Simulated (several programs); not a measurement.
# SnSi (honeycomb monolayer) from semi-empirical methods to plane-wave DFT

A free-standing honeycomb monolayer of SnSi, relaxed with r2SCAN in the unnamed code, was computed with several methods. The sheet's in-plane cell has a = 4.241 Å, b = 4.241 Å (γ = 120.0°), and its outermost atoms lie 0.64 Å apart along the normal. Around Sn lie 3 Si at 2.53 Å; around Si lie 3 Sn at 2.53 Å. No spin polarisation and no zero-point or thermal motion; the cell was built from a prototype and may be hypothetical.

```
Sn Si
1.0
     4.24149    0.00000    0.00000
    -2.12075    3.67324    0.00000
     0.00000    0.00000   24.60000
Sn Si
1 1
Cartesian
  0.0000 2.4488 7.8812
  2.1207 1.2244 8.5188
```
Periodic in the plane only; c spans the vacuum.

Gaps and times are for a single point on this cell. Times are rough, from shared hosts (AMD EPYC 7R13 Processor; Arm Neoverse V1; NVIDIA H100 80GB HBM3), and each method has its own mesh and cell size. PM6 (MOPAC), PM7 (MOPAC), GFN1-xTB (tblite), GFN2-xTB (tblite) treat a cluster of cells at its zone centre, which samples few k points: where these miss a band edge, the gap comes out too large for that reason alone. Gaps from k meshes are read at a limited set of points (mesh, symmetry points, PBE's band edges), so each method's own least gap may be somewhat smaller. xTB and the PM methods were fitted mostly to molecules, and can miss a solid's gap by electronvolts. Minimal bases can be far off for gaps. Times of the plane-wave ladder aren't listed, since it ran on unlike processors and cards. GLLB-SC's gap includes the derivative discontinuity. d marks a direct gap, i an indirect one (no mark: not told apart).

| method | kind | gap (eV) | atoms computed | processor time |
| --- | --- | --- | --- | --- |
| PM7 (MOPAC) | semi-empirical | 5.83 | cluster | – |
| GFN1-xTB (tblite) | tight binding | 0.40 | cluster | – |
| GFN2-xTB (tblite) | tight binding | 0.50 | cluster | – |
| light PBE (260 eV and a coarse mesh) | light plane-wave | 0.24 d | 2 | 3.3 s |
| PBE/single zeta (GPAW) | small basis | 0.25 d | 2 | – |
| PM6 (MOPAC) | semi-empirical | 2.86 | cluster | – |
| LDA | semilocal | 0.20 d | 2 | – |
| PBE | semilocal | 0.26 d | 2 | – |
| PBE+SOC | semilocal | 0.24 d | 2 | – |
| LC-ωPBE | hybrid | 3.32 d | 2 | – |
| HSE06+SOC | hybrid | 0.36 d | 2 | – |
| Hartree-Fock | exact exchange | 3.57 d | 2 | – |
| r2SCAN | semilocal | 0.27 d | 2 | – |
| PBE0 | hybrid | 0.85 d | 2 | – |
| GLLB-SC (GPAW) | model potential | 0.57 | 2 | – |
| HSE06 | hybrid | 0.38 d | 2 | – |

Against HSE06 (0.38 eV) and with closed or daggered gaps left aside, the nearest gap at the points sampled is that of HSE06+SOC (-0.02 eV) and the farthest that of PM7 (MOPAC) (+5.45 eV). HSE06 is only a yardstick of convenience, and nearness to it can be luck.

Only the rows marked +SOC include spin-orbit coupling.
